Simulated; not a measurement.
# Tm3CdIr: what a guessed cell relaxes into

The task: take a trial cell of Tm3CdIr to zero force and stress.

Program: an electronic-structure code. Level of theory: DFT PBE, scalar-relativistic, plane waves, PAW; 4f electrons in the core of a trivalent norm-conserving potential. These are calculated values, not measurements.

1 further run of the same task is left out (it didn't finish). Runs told in other sessions of the task aren't counted.

**1. Starting point**

It takes space group Pm-3m (No. 221, cubic). Conventional cell: a = 4.814 Å, b = 4.814 Å, c = 4.814 Å, α = 90.00°, β = 90.00°, γ = 90.00°. Around Tm (site symmetry 4/mmm) lie 2 Cd at 2.41 Å. Cd (site symmetry m-3m) has 6 Tm at 2.41 Å in its first shell of neighbours. Ir (site symmetry m-3m) is surrounded by 12 Tm at 3.40 Å.

As a file:

```
CELL_PARAMETERS angstrom
4.81439 0.00000 0.00000
0.00000 4.81439 0.00000
0.00000 0.00000 4.81439
ATOMIC_POSITIONS crystal
Tm 0.00000 0.50000 0.50000
Tm 0.50000 0.00000 0.50000
Tm 0.50000 0.50000 0.00000
Cd 0.50000 0.50000 0.50000
Ir 0.00000 0.00000 0.00000
```

The cell is invented: species swapped into a database cell of Ca3SbN (Pm-3m, No. 221), with Tm on the Ca sites, Cd on the Sb sites and Ir on the N sites. The dimensions are guesses.

**2. Probe: one point on a coarse mesh**

File input.yaml:

```yaml
crystal:
  lattice:
    - [4.81438854, 0.0, 0.0]
    - [0.0, 4.81438854, 0.0]
    - [0.0, 0.0, 4.81438854]
  atoms:
    - { symbol: Tm, position: [0.0, 0.5, 0.5] }
    - { symbol: Tm, position: [0.5, 0.0, 0.5] }
    - { symbol: Tm, position: [0.5, 0.5, 0.0] }
    - { symbol: Cd, position: [0.5, 0.5, 0.5] }
    - { symbol: Ir, position: [0.0, 0.0, 0.0] }
basis:
  ecutwfc: 690
kpoints:
  mp_grid: { grid: [4, 4, 4] }
hamiltonian:
  xc: pbe
  pseudopotentials:
    kind: paw
    paw: { Tm: "pseudopotentials/pbe/nc/lanthanide_3plus/Tm.nc.paw" }
scf:
  occupations: { method: gaussian, width: 0.1 }
  lower_state_search: "off"
output:
  forces: true
  stress: true
  eigenvalues: true
```

Run with:

```bash
dft run input.yaml --threads 1 --pin off --max-ram 2560MiB --backend cpu --events-out ev --progress --plain --runs-dir out
```

The program printed, shortened:

```text
[...]
SCF converged after 10 iterations
Free energy (F): -23926.090798 eV
[...]
E sigma→0 (E₀):  -23926.074723 eV
Entropy (-TS):   -0.032151 eV (-6.430 meV/atom)
Fermi energy:    14.331637 eV
[...]
--- Forces (eV/Å), atoms counted from 1 ---
  atom   1  Tm     0.00000000     0.00000000    -0.00000000
  atom   2  Tm     0.00000000     0.00000000     0.00000000
  atom   3  Tm     0.00000000    -0.00000000    -0.00000000
  atom   4  Cd     0.00000000     0.00000000    -0.00000000
  atom   5  Ir     0.00000000     0.00000000     0.00000000
[...]
--- Stress (GPa, compression-positive) ---
       29.121771      -0.000000       0.000000
       -0.000000      29.121771       0.000000
        0.000000       0.000000      29.121771
  P = ⅓ Tr σ = 29.1218 GPa (291.218 kbar)
--- Band table (eV; the first three rows and the last of 10) ---
[...]
```

Run time: 13 s. Hardware: 1 thread of Intel Xeon at 2.50GHz (Skylake/Cascade Lake), shared host; peak memory 0.47 GiB.

From the probe: pressure 29.1 GPa, largest force 0.00 eV/Å, gap on this mesh none (metal). A cheap, loose relaxation comes first.

**3. A loose first relaxation**

input.yaml: that of step 2 with these lines changed.

```diff
@@ -27 +27,6 @@
   eigenvalues: true
+relax:
+  adjacent_minimum: "off"
+  f_tol: 0.04
+  max_steps: 70
+  cell: { stress_tol: 0.4 }
```

Run with:

```bash
dft run input.yaml --threads 1 --pin off --max-ram 2560MiB --backend cpu --events-out ev --progress --plain --runs-dir out
```

The program printed:

```text
Warning: RAYON_NUM_THREADS=1 ignored (pool sized by the plan → 1); use --threads N
Tm: read from a norm-conserving record beside PAW files; such a site has no one-centre terms, and under a hybrid no exact exchange with its core (scaled_semilocal), whatever hamiltonian.pseudopotentials.frozen_core_exchange says
Engine: dft, x86_64-unknown-linux-gnu
Pseudopotentials: kind: paw
Pseudopotential: Tm, nc, valence charge 11, recommended cutoff 680.284656 eV (normal), <dir>
Pseudopotential: Cd, paw, valence charge 20, recommended cutoff 420 eV (normal), Cd.paw
Pseudopotential: Ir, paw, valence charge 17, recommended cutoff 420 eV (normal), Ir.paw
Functional definition: PBE
  parameter kappa = 0.804
  parameter beta = 0.06672455060314922
  exchange = pbe_x(kappa = kappa, mu = beta*pi^2/3)
  correlation = pbe_c(beta = beta)
Crystal: 5 atoms, lattice volume = 111.590 Å³
Basis set: ecut = 690 eV, 4625 PW (Γ), exchange–correlation on 90×90×90 points (8 copies of the dense FFT grid, shifted against one another)
Bands: 42, of which v1, the nominal top of the filled ones, is band 35 counted from 1 (34 counted from 0)
Symmetry: 48 space group operations
Space group: Pm-3m (ITA 221), of the structure as read, at distance tolerance 4.8e-5 Å
k-points: 10 of 64
Non-local potential: Tm, projectors of the file, l = 0: 2, l = 1: 2, l = 2: 2, l = 3: 1
Non-local potential: Cd, projectors of the file, l = 0: 3, l = 1: 2, l = 2: 2, l = 3: 1
Non-local potential: Ir, projectors of the file, l = 0: 3, l = 1: 2, l = 2: 2, l = 3: 1
PAW form: soft (Blöchl's): semilocal exchange-correlation on the pseudo side does not see the compensation charge
PAW one-centre angular grid: Cd, 590 points (default); XC on 64 Gauss nodes
PAW one-centre angular grid: Ir, 590 points (default); XC on 64 Gauss nodes
Initial density: superposition of atomic densities (chi_scale 0.1, normalization cell, long waves kept (reshape's long-wave potential 0.00 eV rms))
Initial wavefunctions: pseudopotential atomic-orbital guess
Functional: x = pbe(κ = 0.804, μ = 0.2195149727645171), c = pbe(β = 0.06672455060314922)
SCF iter   1: F=—  HF=-23933.439443 eV  |F-HF|=—  |Δ(HF+E_count)|=         —  Δρ=1.89e-1  dr2=1.11e2  ethr=3.10e-3  ⟨swp⟩=5.3  Hψ=1418  notcnv=0
preconditioner: auto → Resta (q_TF=auto, 2.524 Å⁻¹)  ε∞=9.6  [insulator: Δε(μ)=0.123 eV  Ē_g=6.566 eV  σ=0.100 eV  W_gap=0.61  n_scr=26 (ndim 8)  ℏωp=19.3 eV  f_vac=0.000  D(μ)=7.02/eV (n_scr^D=80)  ε∞_Penn≈9.6]
SCF iter   2: F=—  HF=-23926.667971 eV  |F-HF|=—  |Δ(HF+E_count)|=    6.77e0  Δρ=5.31e-2  dr2=7.65e0  ethr=3.10e-3  ⟨swp⟩=3.0  Hψ=749  notcnv=0  defer=16
preconditioner: auto → Kerker (q_TF=auto, 2.524 Å⁻¹)  [metal: Δε(μ)=0.087 eV  Ē_g=6.784 eV  σ=0.100 eV  W_gap=0.44  n_scr=26 (ndim 8)  ℏωp=19.3 eV  f_vac=0.000  D(μ)=6.76/eV (n_scr^D=80)]
SCF iter   3: F=—  HF=-23926.121318 eV  |F-HF|=—  |Δ(HF+E_count)|=   5.47e-1  Δρ=1.37e-2  dr2=4.51e-1  ethr=3.10e-3  ⟨swp⟩=2.1  Hψ=561  notcnv=0  defer=13
SCF iter   4: F=—  HF=-23926.091994 eV  |F-HF|=—  |Δ(HF+E_count)|=   2.93e-2  Δρ=2.41e-3  dr2=1.22e-2  ethr=6.44e-4  ⟨swp⟩=2.3  Hψ=543  notcnv=0  defer=12
SCF iter   5: F=—  HF=-23926.091406 eV  |F-HF|=—  |Δ(HF+E_count)|=   5.88e-4  Δρ=1.11e-3  dr2=4.20e-3  ethr=1.74e-5  ⟨swp⟩=3.1  Hψ=763  notcnv=0  defer=11
SCF iter   6: F=—  HF=-23926.091035 eV  |F-HF|=—  |Δ(HF+E_count)|=   3.71e-4  Δρ=5.62e-4  dr2=1.06e-3  ethr=5.99e-6  ⟨swp⟩=1.9  Hψ=426  notcnv=0  defer=11
SCF iter   7: F=—  HF=-23926.090941 eV  |F-HF|=—  |Δ(HF+E_count)|=   9.35e-5  Δρ=2.61e-4  dr2=2.52e-4  ethr=1.52e-6  ⟨swp⟩=1.1  Hψ=411  notcnv=0  defer=11
SCF iter   8: F=—  HF=-23926.090907 eV  |F-HF|=—  |Δ(HF+E_count)|=   3.49e-5  Δρ=1.04e-4  dr2=3.97e-5  ethr=3.60e-7  ⟨swp⟩=1.7  Hψ=420  notcnv=0  defer=11
SCF iter   9: F=—  HF=-23926.090798 eV  |F-HF|=—  |Δ(HF+E_count)|=   1.08e-4  Δρ=1.51e-5  dr2=2.14e-7  ethr=5.68e-8  ⟨swp⟩=2.0  Hψ=475  notcnv=0  defer=11
SCF iter  10: F=-23926.090798 eV  HF=-23926.090798 eV  |F-HF|=1.95e-8  |Δ(HF+E_count)|=   8.26e-8  Δρ=4.14e-6  dr2=2.22e-8  ethr=1.43e-10  ⟨swp⟩=11.8  Hψ=1800  notcnv=0
SCF 1 converged in 10 iterations: F = -23926.090798 eV  dr2 = 2.22e-8
relax step   1: F+E_penalty+E_count = -23926.09079825 eV  Δ(F+E_penalty+E_count) = +0.000e0 eV  max|allowed force component| = 7.089e-29 eV/Å  Δτ_max = 0.0000 Å  P = +29.122 GPa  Ω = 111.590 Å³  (10 SCF iters, dr2 threshold 1.00e-7 eV, accepted)
Crystal: 5 atoms, lattice volume = 128.718 Å³
Basis set: ecut = 690 eV, 5257 PW (Γ), exchange–correlation on 90×90×90 points (8 copies of the dense FFT grid, shifted against one another)
Initial density: handed on by an earlier stage of this run
Initial wavefunctions: those handed on with the density
SCF iter   1: F=—  HF=-23928.408562 eV  |F-HF|=—  |Δ(HF+E_count)|=         —  Δρ=2.77e-2  dr2=2.60e0  ethr=3.10e-3  ⟨swp⟩=8.8  Hψ=1879  notcnv=0
preconditioner: auto → Kerker (q_TF=auto, 2.465 Å⁻¹)  [metal: Δε(μ)=0.091 eV  Ē_g=6.564 eV  σ=0.100 eV  W_gap=0.43  n_scr=26 (ndim 8)  ℏωp=17.9 eV  f_vac=0.000  D(μ)=5.77/eV (n_scr^D=56)]
SCF iter   2: F=—  HF=-23928.157486 eV  |F-HF|=—  |Δ(HF+E_count)|=   2.51e-1  Δρ=9.33e-3  dr2=3.39e-1  ethr=3.10e-3  ⟨swp⟩=1.7  Hψ=515  notcnv=0
SCF iter   3: F=—  HF=-23928.122328 eV  |F-HF|=—  |Δ(HF+E_count)|=   3.52e-2  Δρ=2.23e-3  dr2=6.62e-3  ethr=4.84e-4  ⟨swp⟩=2.0  Hψ=481  notcnv=0  defer=6
SCF iter   4: F=—  HF=-23928.121673 eV  |F-HF|=—  |Δ(HF+E_count)|=   6.56e-4  Δρ=9.07e-4  dr2=2.93e-3  ethr=9.46e-6  ⟨swp⟩=2.0  Hψ=681  notcnv=0  defer=6
SCF iter   5: F=—  HF=-23928.121365 eV  |F-HF|=—  |Δ(HF+E_count)|=   3.07e-4  Δρ=2.17e-4  dr2=1.04e-4  ethr=4.18e-6  ⟨swp⟩=1.9  Hψ=462  notcnv=0  defer=6
SCF iter   6: F=—  HF=-23928.121278 eV  |F-HF|=—  |Δ(HF+E_count)|=   8.73e-5  Δρ=1.31e-4  dr2=5.34e-5  ethr=1.49e-7  ⟨swp⟩=2.0  Hψ=744  notcnv=0  defer=6
SCF iter   7: F=—  HF=-23928.121275 eV  |F-HF|=—  |Δ(HF+E_count)|=   3.32e-6  Δρ=4.11e-5  dr2=4.57e-6  ethr=7.63e-8  ⟨swp⟩=2.0  Hψ=433  notcnv=0  defer=6
SCF iter   8: F=-23928.121274 eV  HF=-23928.121274 eV  |F-HF|=9.05e-8  |Δ(HF+E_count)|=   3.22e-7  Δρ=7.76e-6  dr2=1.58e-7  ethr=7.14e-10  ⟨swp⟩=7.1  Hψ=1646  notcnv=0
SCF 2 converged in 8 iterations: F = -23928.121274 eV  dr2 = 1.58e-7
relax step   2: F+E_penalty+E_count = -23928.12127423 eV  Δ(F+E_penalty+E_count) = -2.030e0 eV  max|allowed force component| = 3.060e-29 eV/Å  Δτ_max = 0.0000 Å  P = +11.119 GPa  Ω = 128.718 Å³  energy of the carried Pulay correction = -2.613e-2 eV  (8 SCF iters, dr2 threshold 5.00e-7 eV, accepted)
Crystal: 5 atoms, lattice volume = 142.155 Å³
Basis set: ecut = 690 eV, 5743 PW (Γ), exchange–correlation on 90×90×90 points (8 copies of the dense FFT grid, shifted against one another)
iter 1 solved again at ethr=2.07e-3 eV; its pass at ethr=3.10e-3 eV (dr2=1.45e0 eV) is discarded
SCF iter   1: F=—  HF=-23928.796650 eV  |F-HF|=—  |Δ(HF+E_count)|=         —  Δρ=1.92e-2  dr2=1.45e0  ethr=2.07e-3  ⟨swp⟩=1.0  Hψ=2169  notcnv=0
preconditioner: auto → Kerker (q_TF=auto, 2.424 Å⁻¹)  [metal: Δε(μ)=0.065 eV  Ē_g=6.133 eV  σ=0.100 eV  W_gap=0.35  n_scr=32 (ndim 8)  ℏωp=17.1 eV  f_vac=0.000  D(μ)=6.48/eV (n_scr^D=56)]
SCF iter   2: F=—  HF=-23928.673615 eV  |F-HF|=—  |Δ(HF+E_count)|=   1.23e-1  Δρ=6.42e-3  dr2=1.88e-1  ethr=2.07e-3  ⟨swp⟩=1.6  Hψ=432  notcnv=0
SCF iter   3: F=—  HF=-23928.656134 eV  |F-HF|=—  |Δ(HF+E_count)|=   1.75e-2  Δρ=1.35e-3  dr2=3.10e-3  ethr=2.68e-4  ⟨swp⟩=1.2  Hψ=499  notcnv=0
SCF iter   4: F=—  HF=-23928.655993 eV  |F-HF|=—  |Δ(HF+E_count)|=   1.41e-4  Δρ=4.39e-4  dr2=8.24e-4  ethr=4.43e-6  ⟨swp⟩=2.1  Hψ=700  notcnv=0
SCF iter   5: F=—  HF=-23928.655905 eV  |F-HF|=—  |Δ(HF+E_count)|=   8.77e-5  Δρ=1.96e-4  dr2=4.68e-5  ethr=1.18e-6  ⟨swp⟩=2.0  Hψ=551  notcnv=0
SCF iter   6: F=—  HF=-23928.655820 eV  |F-HF|=—  |Δ(HF+E_count)|=   8.56e-5  Δρ=8.12e-5  dr2=2.42e-5  ethr=6.69e-8  ⟨swp⟩=2.0  Hψ=739  notcnv=0
SCF iter   7: F=—  HF=-23928.655818 eV  |F-HF|=—  |Δ(HF+E_count)|=   1.13e-6  Δρ=1.71e-5  dr2=7.53e-7  ethr=3.45e-8  ⟨swp⟩=2.0  Hψ=466  notcnv=0
SCF iter   8: F=-23928.655818 eV  HF=-23928.655818 eV  |F-HF|=1.49e-8  |Δ(HF+E_count)|=   3.37e-9  Δρ=3.87e-6  dr2=4.64e-8  ethr=7.14e-10  ⟨swp⟩=7.9  Hψ=1624  notcnv=0
SCF 3 converged in 8 iterations: F = -23928.655818 eV  dr2 = 4.64e-8
relax step   3: F+E_penalty+E_count = -23928.65581843 eV  Δ(F+E_penalty+E_count) = -5.345e-1 eV  max|allowed force component| = 9.151e-29 eV/Å  Δτ_max = 0.0000 Å  P = +2.654 GPa  Ω = 142.155 Å³  energy of the carried Pulay correction = -4.419e-2 eV  (8 SCF iters, dr2 threshold 5.00e-7 eV, accepted)
[... 12 lines left out ...]
relax step   4: F+E_penalty+E_count = -23928.69448140 eV  Δ(F+E_penalty+E_count) = -3.866e-2 eV  max|allowed force component| = 1.659e-29 eV/Å  Δτ_max = 0.0000 Å  P = +0.379 GPa  Ω = 146.960 Å³  energy of the carried Pulay correction = -5.019e-2 eV  (7 SCF iters, dr2 threshold 5.00e-7 eV, accepted)
[... 11 lines left out ...]
relax step   5: F+E_penalty+E_count = -23928.88013294 eV  Δ(F+E_penalty+E_count) = -1.857e-1 eV  max|allowed force component| = 8.257e-30 eV/Å  Δτ_max = 0.0000 Å  P = +1.774 GPa  Ω = 146.960 Å³  stress off target by 1.77e0 GPa  SCF on the basis re-selected at this cell (its energy is not comparable with the rows above)  (6 SCF iters)
[... 13 lines left out ...]
relax step   6: F+E_penalty+E_count = -23928.90010971 eV  Δ(F+E_penalty+E_count) = -1.998e-2 eV  max|allowed force component| = 4.665e-29 eV/Å  Δτ_max = 0.0000 Å  P = +0.336 GPa  Ω = 150.884 Å³  energy of the carried Pulay correction = -5.471e-3 eV  (7 SCF iters, dr2 threshold 5.00e-7 eV, accepted)
iter 1 solved again at ethr=2.10e-6 eV; its pass at ethr=3.10e-3 eV (dr2=1.47e-3 eV) is discarded
SCF iter   1: F=—  HF=-23928.905606 eV  |F-HF|=—  |Δ(HF+E_count)|=         —  Δρ=1.17e-4  dr2=1.11e-6  ethr=2.10e-6  ⟨swp⟩=3.0  Hψ=2475  notcnv=0
eigensolver tolerance schedule: the retry pair's looser diagonalisation over-reported the residual by 1325.34 of it (diagonalisation noise at 8.83 of the residual, at the tolerance the schedule requests for it); recorded, not acted on — ethr = c·dr2/N_el stays at c = 1.0e-1
preconditioner: auto → Kerker (q_TF=auto, 2.400 Å⁻¹)  [metal: Δε(μ)=0.098 eV  Ē_g=5.780 eV  σ=0.100 eV  W_gap=0.46  n_scr=32 (ndim 8)  ℏωp=16.6 eV  f_vac=0.000  D(μ)=5.78/eV (n_scr^D=32)]
SCF iter   2: F=—  HF=-23928.905566 eV  |F-HF|=—  |Δ(HF+E_count)|=   3.95e-5  Δρ=6.04e-5  dr2=2.89e-7  ethr=1.58e-9  ⟨swp⟩=2.6  Hψ=706  notcnv=0
SCF iter   3: F=—  HF=-23928.905581 eV  |F-HF|=—  |Δ(HF+E_count)|=   1.47e-5  Δρ=3.18e-6  dr2=6.68e-9  ethr=4.13e-10  ⟨swp⟩=2.0  Hψ=682  notcnv=0
iter 4 did not close the SCF: its close was put off for the readings that it lacked (scf_convergence_deferred on its scf_iter line)
SCF iter   4: F=-23928.905581 eV  HF=-23928.905581 eV  |F-HF|=1.14e-9  |Δ(HF+E_count)|=   8.81e-9  Δρ=8.27e-7  dr2=1.36e-9  ethr=9.55e-12  ⟨swp⟩=2.0  Hψ=705  notcnv=0
iter 5 did not close the SCF: its close was put off for the readings that it lacked (scf_convergence_deferred on its scf_iter line)
SCF iter   5: F=-23928.905581 eV  HF=-23928.905581 eV  |F-HF|=2.36e-10  |Δ(HF+E_count)|=   1.28e-9  Δρ=3.58e-7  dr2=3.79e-10  ethr=1.94e-12  ⟨swp⟩=2.9  Hψ=734  notcnv=0
SCF iter   6: F=-23928.905581 eV  HF=-23928.905581 eV  |F-HF|=7.28e-12  |Δ(HF+E_count)|=  1.82e-11  Δρ=1.70e-7  dr2=4.99e-11  ethr=1.00e-12  ⟨swp⟩=3.6  Hψ=1355  notcnv=0
SCF 7 converged in 6 iterations: F = -23928.905581 eV  dr2 = 4.99e-11
relax step   7: F+E_penalty+E_count = -23928.90558110 eV  Δ(F+E_penalty+E_count) = -5.471e-3 eV  max|allowed force component| = 1.759e-29 eV/Å  Δτ_max = 0.0000 Å  P = +0.342 GPa  Ω = 150.884 Å³  stress off target by 3.42e-1 GPa  SCF on the basis re-selected at this cell (its energy is not comparable with the rows above)  (6 SCF iters)
basis re-selected at this cell: Δ(F+E_penalty+E_count) = -5.471e-3 eV, ΔP = +0.005 GPa vs the last step (what re-selecting the basis moved, of the pressure what is left beyond the Pulay correction that the steps carried, after the strain that the cell walked since its last selection, with what the two solves' SCF thresholds leave and, on support functions, any second-order correction that the steps lacked; it is no measure of the basis error at this ecutwfc). This SCF's stress stands 3.42e-1 GPa from its target on what of the cell is left free (relax.cell.stress_tol is 4.00e-1 GPa) and its largest allowed force component is 1.76e-29 eV/Å (relax.f_tol is 4.00e-2 eV/Å): within both
SCF converged after 6 iterations
Free energy (F): -23928.905581 eV
Harris-Foulkes:  -23928.905581 eV  (|F-HF|=7.28e-12)
Internal energy: -23928.876694 eV  (E = F + TS)
E sigma→0 (E₀):  -23928.891138 eV
Entropy (-TS):   -0.028887 eV (-5.777 meV/atom)
Fermi energy:    9.963665 eV
--- Per-component energies (eV) ---
  E_band       = -1292.165906
  E_kinetic    = 2057.455177
  E_local      = -8395.176370  (includes V_loc(G=0)·N_el)
  E_nonlocal   = 49.515052
  E_hartree    = 3454.293737
  E_xc         = -1392.172435
  E_vxc        = -1148.933959  (∫ρ·V_xc dr)
  E_paw        = -13301.459164  (= ΣΔE_a)
  E_vpaw       = -763.613579  (= ΣTr[D̂ρ^β])
  E_aug_tail   = -0.000022  (compensation charges beyond the density's cutoff)
  E_ewald      = -6401.332671
  E_smearing   = -0.028887  (= −TS)
  E_closure    = -0.000000  (closes the sum)
  Σ components = -23928.905581   (vs F -23928.905581, Δ=0.00e0)
--- Forces (eV/Å), atoms counted from 1 ---
  atom   1  Tm     0.00000000     0.00000000    -0.00000000
  atom   2  Tm     0.00000000    -0.00000000     0.00000000
  atom   3  Tm    -0.00000000    -0.00000000     0.00000000
  atom   4  Cd    -0.00000000    -0.00000000     0.00000000
  atom   5  Ir    -0.00000000     0.00000000     0.00000000
  max |Σ_I F_I| component: 1.79e-29 eV/Å
--- Stress (GPa, compression-positive) ---
        0.341524       0.000000       0.000000
        0.000000       0.341524      -0.000000
        0.000000      -0.000000       0.341524
  P = ⅓ Tr σ = 0.3415 GPa (3.415 kbar)
--- Band table (eV; the first three rows and the last of 10) ---
  k-point 0: bands = ["-94.0105", "-80.6642", "-55.0411", "-55.0411", "-55.0411", "-43.3562", "-43.3434", "-43.3434", "-37.5365", "-37.5365", "-37.5365", "-16.2419", "-16.2419", "-16.2419", "-16.1047", "-16.1047", "-16.1047", "-16.0583", "-16.0583", "-16.0583", "-0.3336", "-0.3336", "-0.0203", "-0.0203", "-0.0203", "3.0780", "6.5088", "8.1822", "8.1822", "8.7359", "8.7359", "8.7359", "10.4352", "10.4352", "10.4352", "10.8135", "10.8135", "10.8135", "11.1175", "11.1175", "13.3962", "13.3962"]
  k-point 1: bands = ["-94.0105", "-80.6642", "-55.0413", "-55.0411", "-55.0411", "-43.3544", "-43.3444", "-43.3434", "-37.5365", "-37.5365", "-37.5365", "-16.2340", "-16.2288", "-16.2288", "-16.1097", "-16.1097", "-16.1053", "-16.0931", "-16.0675", "-16.0675", "-0.3326", "-0.1896", "-0.0190", "0.0135", "0.0135", "3.4926", "6.6040", "8.1356", "8.3961", "8.7437", "8.7437", "8.8114", "9.4818", "10.2701", "10.2701", "10.6583", "10.6583", "10.7133", "10.9697", "11.2793", "12.1062", "13.0385"]
  k-point 2: bands = ["-94.0105", "-80.6642", "-55.0415", "-55.0411", "-55.0411", "-43.3519", "-43.3459", "-43.3434", "-37.5365", "-37.5365", "-37.5365", "-16.2199", "-16.2126", "-16.2126", "-16.1334", "-16.1195", "-16.1195", "-16.1063", "-16.0751", "-16.0751", "-0.3316", "-0.0525", "-0.0178", "0.0479", "0.0479", "4.1874", "6.1619", "8.5766", "8.6417", "8.7377", "8.7377", "8.8974", "9.2165", "9.4637", "10.2914", "10.2914", "10.3395", "10.3395", "10.5977", "11.7959", "11.8160", "12.2624"]
  k-point 9: bands = ["-94.0105", "-80.6642", "-55.0415", "-55.0415", "-55.0415", "-43.3459", "-43.3459", "-43.3459", "-37.5365", "-37.5365", "-37.5365", "-16.3737", "-16.1943", "-16.1943", "-16.1943", "-16.1406", "-16.1406", "-16.0468", "-16.0468", "-16.0468", "0.1139", "0.1139", "0.1139", "0.1672", "0.1672", "6.5893", "6.8258", "6.8258", "6.8258", "7.3955", "9.2461", "9.2461", "9.2784", "9.2784", "9.2784", "10.2769", "10.2769", "10.2769", "11.4481", "11.4481", "11.4481", "12.3585"]
--- Relaxed structure (5 steps of the walk, 5 accepted, 2 SCFs on fresh bases) ---
  F+E_penalty+E_count = -23928.90558110 eV   max|allowed force component| = 1.759e-29 eV/Å   (the final SCF, on the basis selected at the relaxed cell)
  cell:  # Å, volume = 150.8835 Å³
    - [5.323704669329782, 3.6913657267422035e-34, -1.733336949948512e-33]
    - [3.6913657267422035e-34, 5.323704669329782, 0.0]
    - [-1.733336949948512e-33, 0.0, 5.323704669329782]
  atoms:
    - { symbol: Tm, position: [-3.958692070532809e-36, 0.5, 0.5] }
    - { symbol: Tm, position: [0.5, 1.1771900101626886e-36, 0.5] }
    - { symbol: Tm, position: [0.5, 0.5, -3.151724146140717e-47] }
    - { symbol: Cd, position: [0.5, 0.5, 0.5] }
    - { symbol: Ir, position: [1.1198931517198193e-35, -1.1146843464603331e-36, -8.854969106991895e-37] }
```

Run time: 1.8 min. Hardware: 1 thread of Intel Xeon at 2.50GHz (Skylake/Cascade Lake), shared host; peak memory 0.54 GiB.

The steps of the relaxation:

```
step  energy from step 1 (eV/cell)  largest force component (eV/Å)  pressure (GPa)  volume (Å³)
   1                        0.0000                          0.0000           29.12       111.59
   2                       -2.0305                          0.0000           11.12       128.72
   3                       -2.5650                          0.0000            2.65       142.15
   4                       -2.6037                          0.0000            0.38       146.96
   5                       -2.7893                          0.0000            1.77       146.96
   6                       -2.8093                          0.0000            0.34       150.88
   7                       -2.8148                          0.0000            0.34       150.88
```

Step 1 is the start. Steps 5, 7 each repeat the geometry before them on a plane-wave basis chosen anew, so the energy can jump there without any move.

|  | before | after | change |
| --- | --- | --- | --- |
| a (Å) | 4.814 | 5.324 | +10.6 % |
| b (Å) | 4.814 | 5.324 | +10.6 % |
| c (Å) | 4.814 | 5.324 | +10.6 % |
| volume (Å³/atom) | 22.32 | 30.18 | +35.2 % |
| shortest distance (Å) | 2.407 | 2.662 | +10.6 % |
| space group (0.01 Å) | Pm-3m | Pm-3m | same |

The run keeps the 48 symmetry operations of the start, so it could not have lowered the symmetry.

(Continued in part 2 of 2.)
